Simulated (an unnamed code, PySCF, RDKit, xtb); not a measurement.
# CH2BrCl: a search for the lowest isomer, part 2 of 2

Given the formula CH2BrCl and nothing else, which arrangement of the atoms is the most stable in the gas at 298.15 K, and what are its properties?

xtb, the unnamed code and PySCF; isolated molecules.

### 13 Electronic excitations (TD-B3LYP/def2-SVPD)

An in-house driver calls PySCF's response routines at TD-B3LYP/def2-SVPD; it has no typed input.

The log of the run:

```text
coarse grid: 23776 points
cycle   1  E = -3073.2087845899  dE = -9.229e-01  |g| = 2.597e-01  |ddm| = 2.494e+00
cycle   2  E = -3073.1851193778  dE =  2.367e-02  |g| = 3.942e-01  |ddm| = 7.312e-01
cycle   3  E = -3073.2255996238  dE = -4.048e-02  |g| = 5.372e-02  |ddm| = 4.543e-01
cycle   4  E = -3073.2261018451  dE = -5.022e-04  |g| = 1.181e-02  |ddm| = 5.904e-02
cycle   5  E = -3073.2261297105  dE = -2.787e-05  |g| = 3.882e-03  |ddm| = 2.110e-02
cycle   6  E = -3073.2261345261  dE = -4.816e-06  |g| = 5.180e-04  |ddm| = 6.937e-03
final grid: 46776 points
cycle   7  E = -3073.2261093836  dE =  1.370e-08  |g| = 6.493e-04  |ddm| = 2.066e-03
cycle   8  E = -3073.2261093065  dE =  7.706e-08  |g| = 8.859e-04  |ddm| = 1.924e-03
cycle   9  E = -3073.2261094870  dE = -1.805e-07  |g| = 1.152e-04  |ddm| = 1.062e-03
cycle  10  E = -3073.2261094904  dE = -3.396e-09  |g| = 1.741e-05  |ddm| = 1.459e-04
cycle  11  E = -3073.2261094905  dE = -1.155e-10  |g| = 1.611e-06  |ddm| = 2.185e-05
converged SCF energy = -3073.2261094905

Static polarisability (au): isotropic 51.100, principal 41.407 45.436 66.458

Singlet excitations
state   eV       nm        f      main configurations
  1   5.6549    219.3   0.00031   H->L 0.99
  2   5.8233    212.9   0.01147   H-1->L 0.97
  3   6.5261    190.0   0.00001   H-2->L 0.98
  4   6.7407    183.9   0.04576   H-3->L 0.94
  5   7.1045    174.5   0.00461   H->L+1 0.97
  6   7.2310    171.5   0.01322   H-1->L+1 0.95
  7   7.5184    164.9   0.04008   H->L+2 0.96
  8   7.6220    162.7   0.06179   H-1->L+2 0.88, H-3->L+1 0.10

Triplet excitations (Tamm-Dancoff, eV): 5.0717 5.1454 6.0220
```

The roots found:

| excited state | energy (eV) | strength |
| --- | --- | --- |
| 1 | 5.655 | 0.0003 |
| 2 | 5.823 | 0.0115 |
| 3 | 6.526 | 0.0000 |
| 4 | 6.741 | 0.0458 |
| 5 | 7.104 | 0.0046 |
| 6 | 7.231 | 0.0132 |
| 7 | 7.518 | 0.0401 |
| 8 | 7.622 | 0.0618 |

### 14 NMR shieldings (GIAO PBE0/pcSseg-1)

An in-house driver calls PySCF's response routines at GIAO PBE0/pcSseg-1; it has no typed input.

The log of the run:

```text
coarse grid: 23776 points
cycle   1  E = -3072.8304632666  dE = -1.037e+00  |g| = 7.162e-01  |ddm| = 2.053e+00
cycle   2  E = -3072.8120046506  dE =  1.846e-02  |g| = 5.099e-01  |ddm| = 6.176e-01
cycle   3  E = -3072.8462712059  dE = -3.427e-02  |g| = 2.250e-01  |ddm| = 5.137e-01
cycle   4  E = -3072.8590698731  dE = -1.280e-02  |g| = 4.584e-02  |ddm| = 1.905e-01
cycle   5  E = -3072.8593624248  dE = -2.926e-04  |g| = 5.769e-03  |ddm| = 3.729e-02
cycle   6  E = -3072.8593696189  dE = -7.194e-06  |g| = 1.259e-03  |ddm| = 9.489e-03
final grid: 46776 points
cycle   7  E = -3072.8593679055  dE =  1.273e-07  |g| = 1.573e-03  |ddm| = 3.640e-03
cycle   8  E = -3072.8593674997  dE =  4.058e-07  |g| = 2.135e-03  |ddm| = 3.956e-03
cycle   9  E = -3072.8593685042  dE = -1.004e-06  |g| = 2.483e-04  |ddm| = 2.038e-03
cycle  10  E = -3072.8593685190  dE = -1.488e-08  |g| = 3.780e-05  |ddm| = 2.541e-04
cycle  11  E = -3072.8593685194  dE = -3.211e-10  |g| = 1.930e-06  |ddm| = 3.137e-05
converged SCF energy = -3072.8593685194

GIAO shielding tensors (ppm)
atom      isotropic    diamagn.    paramagn.     s11        s22        s33       span
  0 C      119.504     243.881    -124.377     64.370    142.866    151.278     86.908
  1 Br    2042.831    3120.490   -1077.660   1293.129   1872.072   2963.291   1670.162
  2 Cl     752.129    1143.905    -391.776    495.772    719.746   1040.871    545.099
  3 H       25.882      27.106      -1.224     17.747     27.188     32.711     14.965
  4 H       25.882      27.460      -1.579     17.747     27.188     32.711     14.965
```

Isotropic shieldings, averaged over atoms that the bond graph makes equivalent (absolute, not shifts; non-relativistic, which misses 10 ppm and more beside bromine and heavier atoms):

| atoms | shielding (ppm) |
| --- | --- |
| C1 | 119.5 |
| Br2 | 2042.8 |
| Cl3 | 752.1 |
| H4, H5 | 25.88 |

### 15 The cation at the same geometry (PBE0/def2-TZVPD)

The input, input.yaml:

```yaml
crystal:
  periodic: [false, false, false]
  atoms:
    - {symbol: C, position_ang: [-0.988585, 0.195107, -0.389113]}
    - {symbol: Br, position_ang: [-1.227917, -1.649533, 0.181819]}
    - {symbol: Cl, position_ang: [-2.058095, 0.676703, -1.715500]}
    - {symbol: H, position_ang: [-1.196919, 0.828434, 0.480078]}
    - {symbol: H, position_ang: [0.050965, 0.295169, -0.719754]}
basis:
  gaussian: {orbitals: def2-TZVPD}
total_charge: 1
magnetization: {spin_polarized: true, initial_magnetization: 1}
hamiltonian: {xc: {name: PBE0}}
```

Started as:

```console
dft run input.yaml --threads 1 --pin off --max-ram 2610MiB --events-out events.jsonl --progress --plain --runs-dir runs
```

The log of the run:

```text
Warning: RAYON_NUM_THREADS=1 ignored (pool sized by the plan → 1); use --threads N
[... 2 set-up lines as earlier in the session ...]
  parameter a = 0.25
  parameter kappa = 0.804
  parameter beta = 0.06672455060314922
  exchange = (1 - a)*pbe_x(kappa = kappa, mu = beta*pi^2/3) + a*exact_x
  correlation = pbe_c(beta = beta)
1056 factors; their error is unknown
mean field evaluation 1: about -83607.7408 eV, gradient 3.8e1 eV
mean field evaluation 2: about -83594.7037 eV, gradient 5.8e1 eV
mean field evaluation 4: about -83613.9638 eV, gradient 1.2e1 eV
mean field evaluation 8: about -83614.8057 eV, gradient 1.1e-1 eV
mean field evaluation 16: about -83615.1441 eV, gradient 6.9e-4 eV
mean field evaluation 32: about -83615.1304 eV, gradient 1.3e0 eV
mean field -83615.14407612 eV, -3072.7998684172 hartree, gradient 4.2e-6 eV, S^2 0.753121; 4 other end points of the search recorded, 0 dependent functions left out
reference -83615.14410655 eV, -3072.7998695356 hartree; 30, 29 occupied and 128, 129 virtual orbitals, 1056 factors
Total energy: -83615.14410655 eV, -3072.7998695356 hartree
```

It took 33 s on 1 thread of Arm Neoverse V2, shared host; peak memory 0.67 GiB.

Difference from the parent: 10.68 eV.

### 16 The anion at the same geometry (PBE0/def2-TZVPD)

Edit input.yaml of step 15 so:

```diff
@@ -9,5 +9,11 @@
 basis:
-  gaussian: {orbitals: def2-TZVPD}
-total_charge: 1
-magnetization: {spin_polarized: true, initial_magnetization: 1}
-hamiltonian: {xc: {name: PBE0}}
+  gaussian:
+    orbitals: def2-TZVPD
+total_charge: -1
+magnetization:
+  spin_polarized: true
+  initial_magnetization: 1
+hamiltonian:
+  xc: pbe0
+scf:
+  lower_state_search: off
```

Started as:

```console
dft run input.yaml --threads 1 --pin off --max-ram 2610MiB --events-out events.jsonl --progress --plain --runs-dir runs
```

The log of the run, cut to the lines that bear on the results:

```text
Warning: RAYON_NUM_THREADS=1 ignored (pool sized by the plan → 1); use --threads N
[... 2 set-up lines as earlier in the session ...]
[...]
1056 factors; their error is unknown
[...]
mean field -83625.26720772 eV, -3073.1718866418 hartree, gradient 6.6e-6 eV, S^2 0.751912; 0 other end points of the search recorded, 0 dependent functions left out
reference -83625.26723761 eV, -3073.1718877400 hartree; 31, 30 occupied and 127, 128 virtual orbitals, 1056 factors
Total energy: -83625.26723761 eV, -3073.1718877400 hartree
Checks for a lower state left out: stability, starts, cluster_reference, orbital_swaps, neighbouring_geometries, increment
```

Wall time 9.3 s (1 thread of Arm Neoverse V2, shared host).

Parent less the species with the added electron: -0.55 eV. The extra electron isn't bound at this geometry, so the number measures the basis, not the molecule.

### 17 The triplet at the same geometry (PBE0/def2-TZVPD)

Edit input.yaml of step 16 so:

```diff
@@ -11,9 +11,7 @@
     orbitals: def2-TZVPD
-total_charge: -1
+total_charge: 0
 magnetization:
   spin_polarized: true
-  initial_magnetization: 1
+  initial_magnetization: 2
 hamiltonian:
-  xc: pbe0
-scf:
-  lower_state_search: off
+  xc: {name: PBE0}
```

Started as:

```console
dft run input.yaml --threads 1 --pin off --max-ram 2610MiB --events-out events.jsonl --progress --plain --runs-dir runs
```

The log of the run, cut to the lines that bear on the results:

```text
Warning: RAYON_NUM_THREADS=1 ignored (pool sized by the plan → 1); use --threads N
[... 7 set-up lines as earlier in the session ...]
1056 factors; their error is unknown
mean field evaluation 1: about -83616.4085 eV, gradient 2.8e1 eV
mean field evaluation 2: about -83605.1440 eV, gradient 4.9e1 eV
mean field evaluation 4: about -83619.8899 eV, gradient 7.1e0 eV
mean field evaluation 8: about -83620.1638 eV, gradient 1.1e-1 eV
mean field evaluation 16: about -83620.5061 eV, gradient 5.4e-3 eV
mean field evaluation 32: about -83620.5651 eV, gradient 5.3e-1 eV
mean field -83620.56906184 eV, -3072.9992329653 hartree, gradient 6.5e-6 eV, S^2 2.005445; 5 other end points of the search recorded, 0 dependent functions left out
reference -83620.56911365 eV, -3072.9992348691 hartree; 31, 29 occupied and 127, 129 virtual orbitals, 1056 factors
Total energy: -83620.56911365 eV, -3072.9992348691 hartree
```

Wall time 56 s (1 thread of Arm Neoverse V2, shared host); peak memory 0.62 GiB.

It lies 5.25 eV above the singlet.

### 18 Stability of the closed-shell solution (PBE0/def2-SVP)

The input, geometry.xyz:

```xyz
5

C     -0.988585     0.195107    -0.389113
Br    -1.227917    -1.649533     0.181819
Cl    -2.058095     0.676703    -1.715500
H     -1.196919     0.828434     0.480078
H      0.050965     0.295169    -0.719754
```

The input, job.py:

```python
from pyscf import gto, dft

system = gto.Mole()
system.atom = 'geometry.xyz'
system.verbose = 3
system.spin = 0
system.basis = 'def2-svp'
system.max_memory = 1860
system.build()

mf = dft.RKS(system)
mf.xc = 'pbe0'
mf = mf.density_fit(auxbasis='def2-universal-jkfit')
mf.grids.level = 3
mf.max_cycle = 100
mf.kernel()
if not mf.converged:
    mf = mf.newton().run(mf.mo_coeff, mf.mo_occ)

e_final = mf.e_tot
print('E = %.10f Eh' % e_final)
mo_i, mo_e, stable_i, stable_e = mf.stability(internal=True, external=True, return_status=True)
print('stable: internal', stable_i, 'external', stable_e)
```

Started as:

```console
OMP_NUM_THREADS=1 python job.py
```

The log of the run:

```text
converged SCF energy = -3072.67220026805
E = -3072.6722002680 Eh
<class 'pyscf.df.df_jk.DFRKS'> wavefunction is stable in the internal stability analysis
<class 'pyscf.df.df_jk.DFRKS'> wavefunction is stable in the real -> complex stability analysis
<class 'pyscf.df.df_jk.DFRKS'> wavefunction is stable in the RHF/RKS -> UHF/UKS stability analysis
stable: internal True external True
```

### 19 Outcome

The summary covers parts 1 to 2.

| quantity | value |
| --- | --- |
| lowest structure found | ClCBr, singlet, Cs |
| funnel | 11 starts, 3 minima at GFN2-xTB, 6 screening runs, 3 relaxed, 1 ranked |
| harmonic wavenumbers, lowest and highest (r2SCAN-D4/def2-SVP) | 227 and 3217 cm⁻¹ |
| rotational constants, same geometry | 0.9886, 0.0684, 0.06478 cm⁻¹ |
| dipole moment (PBE0/def2-TZVPD) | 1.57 D |
| HOMO energy (PBE0/def2-TZVPD) | -8.36 eV |
| LUMO energy (PBE0/def2-TZVPD) | -1.00 eV |
| HOMO–LUMO gap (PBE0/def2-TZVPD) | 7.36 eV |
| lowest excitation (TD-B3LYP/def2-SVPD) | 5.65 eV (f = 0.000) |
| strongest of the states computed, same level | 7.62 eV (f = 0.062) |
| lowest triplet excitation, same level, Tamm-Dancoff | 5.07 eV |
| vertical ionisation energy | 10.68 eV |
| vertical electron affinity | -0.55 eV (unbound: the value depends on the basis) |
| vertical triplet less singlet | +5.25 eV |

**Reading.** `ClCBr` comes out lowest. Only this structure reached the final ranking, so no rival was compared at the last level. The search is not exhaustive (a finite list of starts, one conformer a finalist), so a lower isomer can't be ruled out.
